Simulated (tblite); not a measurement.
**One shape, several levels: C2H4FI (SMILES CC(F)I)**

Aim: a comparison of 3 runs (IPEA1-xTB, GFN2-xTB, GFN1-xTB) of C2H4FI. 

Program for the calculation: tblite 0.8.0.

17 further runs of the same task are left out: 17 set aside as unsound or not needed.

## (1) Starting point

The species is C2H4FI (8 atoms), meant as a singlet with charge 0. SMILES: `CC(F)I`. One bond was lengthened or shortened from a relaxed shape.

Bond lengths: C1–C2 1.498 Å, C2–F3 1.361 Å, C2–I4 2.490 Å, C1–H5 1.090 Å, C1–H6 1.090 Å, C1–H7 1.094 Å, C2–H8 1.090 Å. Some angles: C1–C2–F3 110.5°, C1–C2–I4 111.4°, F3–C2–I4 108.6°, C1–C2–H8 113.7°, F3–C2–H8 108.3°, I4–C2–H8 104.0°, C2–C1–H5 110.8°, C2–C1–H6 110.4°, C2–C1–H7 108.8°, H5–C1–H6 109.0°.

## (2) Energy and forces at IPEA1-xTB (run 1)

File calc.py:

```python
import json
import numpy as np
from ase import Atom, Atoms
from tblite.ase import TBLite
from ase.units import kcal, mol as mol_
from ase.units import Debye

mol = Atoms([
    Atom("C", (0.588206, 0.829750, 0.143865)),
    Atom("C", (0.246006, -0.627250, 0.196765)),
    Atom("F", (1.131206, -1.352250, -0.540235)),
    Atom("I", (-2.047900, -1.053900, -0.673900)),
    Atom("H", (0.548206, 1.199250, -0.881035)),
    Atom("H", (-0.106494, 1.405450, 0.755165)),
    Atom("H", (1.601906, 0.967650, 0.531965)),
    Atom("H", (0.225206, -1.036350, 1.206565)),
])
start = mol.get_positions()

mol.calc = TBLite(method="IPEA1-xTB", accuracy=0.1, spin_polarization=1.0, verbosity=0)
print(f"Energy: {mol.get_potential_energy() / (kcal / mol_):.6f} kcal/mol")
print(f"Dipole: {np.linalg.norm(mol.get_dipole_moment()) / Debye:.4f} D")
for a, q in zip(mol, mol.get_charges()):
    print(f"{a.symbol}{a.index + 1} {q:+.4f}")
print("Forces (eV/angstrom):")
for a, F in zip(mol, mol.get_forces()):
    print(f"{a.symbol:<2} {F[0]:11.6f} {F[1]:11.6f} {F[2]:11.6f}")
json.dump(dict(energy=mol.get_potential_energy(), forces=mol.get_forces().tolist(), dipole=mol.get_dipole_moment().tolist(), charges=mol.get_charges().tolist(),
               symbols=mol.get_chemical_symbols(), start=start.tolist(), final=mol.positions.tolist()), open("results.json", "w"))
```

Run with:

```sh
$ python calc.py
```

The log of the run:

```text
Energy: -10309.177468 kcal/mol
Dipole: 2.4651 D
C1 -0.0556
C2 +0.1054
F3 -0.1757
I4 -0.0592
H5 +0.0380
H6 +0.0379
H7 +0.0451
H8 +0.0642
Forces (eV/angstrom):
C    -0.323179   -0.034338   -0.239337
C    -2.282972   -0.682007   -0.827472
F    -0.736358    0.139065    0.079871
I     3.613350    0.674266    1.246055
H     0.042394    0.022020   -0.013596
H    -0.061751   -0.020560    0.040308
H    -0.014037   -0.023668   -0.021046
H    -0.237446   -0.074778   -0.264783
```

Run time: 0.3 s. Hardware: 1 thread of Intel Xeon at 2.70GHz, shared host.

## (3) Energy and forces at GFN2-xTB (run 2)

File script.py:

```python
# GFN2-xTB energy and gradient
import json
import numpy as np
from tblite.interface import Calculator
from tblite.interface import symbols_to_numbers

geometry = """
C      0.588206     0.829750     0.143865
C      0.246006    -0.627250     0.196765
F      1.131206    -1.352250    -0.540235
I     -2.047900    -1.053900    -0.673900
H      0.548206     1.199250    -0.881035
H     -0.106494     1.405450     0.755165
H      1.601906     0.967650     0.531965
H      0.225206    -1.036350     1.206565
"""
lines = [l.split() for l in geometry.strip().splitlines()]
symbols = [l[0] for l in lines]
numbers = np.array(symbols_to_numbers(symbols))
positions = np.array([l[1:4] for l in lines], float) / 0.5291772

xtb = Calculator("GFN2-xTB", numbers, positions, charge=0, uhf=0)
xtb.set("verbosity", 0)
xtb.set("accuracy", 0.1)
xtb.add("spin-polarization", 1.0)
wfn = xtb.singlepoint()

print(f"Total energy: {wfn.get('energy'):.8f} Eh")
eps = np.atleast_2d(wfn.get("orbital-energies")) * 27.211386
occ = np.atleast_2d(wfn.get("orbital-occupations"))
filled = occ.sum(axis=0) if eps.shape[0] == 1 else occ[0]
homo = np.nonzero(filled > 0.5)[0].max()
print(f"HOMO {eps[0, homo]:.4f} eV")
if homo + 1 < eps.shape[1]:
    print(f"LUMO {eps[0, homo + 1]:.4f} eV, gap {eps[0, homo + 1] - eps[0, homo]:.4f} eV")
mu = wfn.get("dipole") * 2.541746
print(f"Dipole moment: {np.linalg.norm(mu):.4f} D, components " + " ".join(f"{c:.4f}" for c in mu))
q = wfn.get("charges")
g = wfn.get("gradient")
print("atom     charge      dE/dx        dE/dy        dE/dz   (Eh/bohr)")
for i, s in enumerate(symbols):
    print(f"{s:<2}{i + 1:<3} {q[i]:9.4f} {g[i, 0]:12.7f} {g[i, 1]:12.7f} {g[i, 2]:12.7f}")
print(f"gradient norm {np.linalg.norm(g):.6f} Eh/bohr")
out = {k: np.asarray(wfn.get(k)).tolist() for k in ("energy", "gradient", "charges", "dipole", "orbital-energies", "orbital-occupations")}
out.update(symbols=symbols, positions=(positions * 0.529177210903).tolist())
json.dump(out, open("results.json", "w"))
```

Run with:

```sh
$ python script.py
```

The log of the run:

```text
Total energy: -14.84538106 Eh
HOMO -11.0939 eV
LUMO -8.4230 eV, gap 2.6709 eV
Dipole moment: 3.3771 D, components 1.8423 2.0364 1.9656
atom     charge      dE/dx        dE/dy        dE/dz   (Eh/bohr)
C 1     -0.1186    0.0075345   -0.0019573    0.0019649
C 2      0.1724    0.0092183    0.0070502    0.0129317
F 3     -0.1936    0.0149067   -0.0044090   -0.0052100
I 4     -0.1763   -0.0371827   -0.0069731   -0.0134904
H 5      0.0836   -0.0010899    0.0003968   -0.0014007
H 6      0.0726   -0.0011378    0.0013819    0.0012306
H 7      0.0832    0.0021122    0.0013301    0.0013536
H 8      0.0766    0.0056386    0.0031805    0.0026203
gradient norm 0.048096 Eh/bohr
```

Run time: 0.23 s. Hardware: 1 thread of Intel Xeon at 2.70GHz, shared host.

## (4) Energy and gradient at GFN1-xTB (run 3)

File geom.xyz:

```xyz
8
start geometry
C      0.588206     0.829750     0.143865
C      0.246006    -0.627250     0.196765
F      1.131206    -1.352250    -0.540235
I     -2.047900    -1.053900    -0.673900
H      0.548206     1.199250    -0.881035
H     -0.106494     1.405450     0.755165
H      1.601906     0.967650     0.531965
H      0.225206    -1.036350     1.206565
```

File script.py:

```python
import json
import numpy as np
from tblite.interface import Calculator
from tblite.interface import symbols_to_numbers

symbols = list(map(str, np.loadtxt("geom.xyz", skiprows=2, usecols=0, dtype=str, ndmin=1)))
numbers = np.array(symbols_to_numbers(symbols))
positions = np.loadtxt("geom.xyz", skiprows=2, usecols=(1, 2, 3), ndmin=2) / 0.5291772

calculator = Calculator("GFN1-xTB", numbers, positions, charge=0, uhf=0)
calculator.set("accuracy", 0.1)
result = calculator.singlepoint()

print(f"E(total): {result.get('energy') * 627.5095:.8f} kcal/mol")
eps = np.atleast_2d(result.get("orbital-energies")) * 27.211386
occ = np.atleast_2d(result.get("orbital-occupations"))
filled = occ.sum(axis=0) if eps.shape[0] == 1 else occ[0]
homo = np.nonzero(filled > 0.5)[0].max()
print(f"HOMO {eps[0, homo]:.4f} eV")
if homo + 1 < eps.shape[1]:
    print(f"LUMO {eps[0, homo + 1]:.4f} eV, gap {eps[0, homo + 1] - eps[0, homo]:.4f} eV")
mu = result.get("dipole") * 2.541746
print(f"Dipole moment: {np.linalg.norm(mu):.4f} D, components " + " ".join(f"{c:.4f}" for c in mu))
q = result.get("charges")
g = result.get("gradient")
print("atom     charge      dE/dx        dE/dy        dE/dz   (Eh/bohr)")
for i, s in enumerate(symbols):
    print(f"{s:<2}{i + 1:<3} {q[i]:9.4f} {g[i, 0]:12.7f} {g[i, 1]:12.7f} {g[i, 2]:12.7f}")
print(f"gradient norm {np.linalg.norm(g):.6f} Eh/bohr")
out = {k: np.asarray(result.get(k)).tolist() for k in ("energy", "gradient", "charges", "dipole", "orbital-energies", "orbital-occupations")}
out.update(symbols=symbols, positions=(positions * 0.529177210903).tolist())
json.dump(out, open("results.json", "w"))
```

Run with:

```sh
$ python script.py
```

The log of the run:

```text
------------------------------------------------------------
  cycle        total energy    energy error   density error
------------------------------------------------------------
      1     -15.36086498003  -1.5447812E+01   4.7412332E-01
      2     -15.41295346095  -5.2088481E-02   3.3435122E-01
      3     -15.41903923972  -6.0857788E-03   1.8179305E-01
      4     -15.45187053491  -3.2831295E-02   3.1242543E-02
      5     -15.45320441642  -1.3338815E-03   2.1746111E-03
      6     -15.45321002729  -5.6108703E-06   9.4601985E-04
      7     -15.45321115762  -1.1303301E-06   3.2727133E-04
      8     -15.45321134663  -1.8901015E-07   3.2044107E-05
      9     -15.45321134724  -6.1315930E-10   6.6469414E-06
     10     -15.45321134728  -3.4862779E-11   2.8694211E-06
     11     -15.45321134729  -1.1977974E-11   1.6087140E-07
------------------------------------------------------------

 total:                                   0.004 sec
E(total): -9697.03692593 kcal/mol
HOMO -11.1684 eV
LUMO -8.1882 eV, gap 2.9802 eV
Dipole moment: 2.0249 D, components -0.3786 1.4783 1.3310
atom     charge      dE/dx        dE/dy        dE/dz   (Eh/bohr)
C 1     -0.0976    0.0021147   -0.0015987    0.0024153
C 2      0.2389    0.0373179    0.0138988    0.0199210
F 3     -0.2566    0.0105974   -0.0060602   -0.0050374
I 4     -0.0587   -0.0518086   -0.0100327   -0.0185555
H 5      0.0494   -0.0005326    0.0002587   -0.0007585
H 6      0.0402   -0.0001881    0.0012062    0.0005881
H 7      0.0558    0.0010232    0.0003399    0.0007425
H 8      0.0286    0.0014760    0.0019880    0.0006845
gradient norm 0.072870 Eh/bohr
```

It took 0.27 s on 1 thread of Intel Xeon at 2.70GHz, shared host.

## (5) All runs side by side

| run | level | spin polarization | energy (Eh) | dipole moment (D) | largest force (eV/Å) | wall time |
| --- | --- | --- | --- | --- | --- | --- |
| 1 | IPEA1-xTB | 1 | -16.428720 | 2.47 | 3.881 | 0.3 s |
| 2 | GFN2-xTB | 1 | -14.845381 | 3.38 | 2.065 | 0.23 s |
| 3 | GFN1-xTB | – | -15.453211 | 2.02 | 2.876 | 0.27 s |

## (6) Results

```
                       quantity         value
            run 3: total energy  -15.45321 Eh
           run 3: dipole moment        2.02 D
             run 3: HOMO energy     -11.17 eV
             run 3: LUMO energy      -8.19 eV
           run 3: HOMO–LUMO gap       2.98 eV
run 3: largest force on an atom    2.876 eV/Å
```

In words: The dipole moment (its size) runs from 2.02 D (GFN1-xTB) to 3.38 D (GFN2-xTB). Force-field and semi-empirical energies have zeros of their own, so their totals don't compare. All runs together took 0.8 s, the longest 0.3 s.
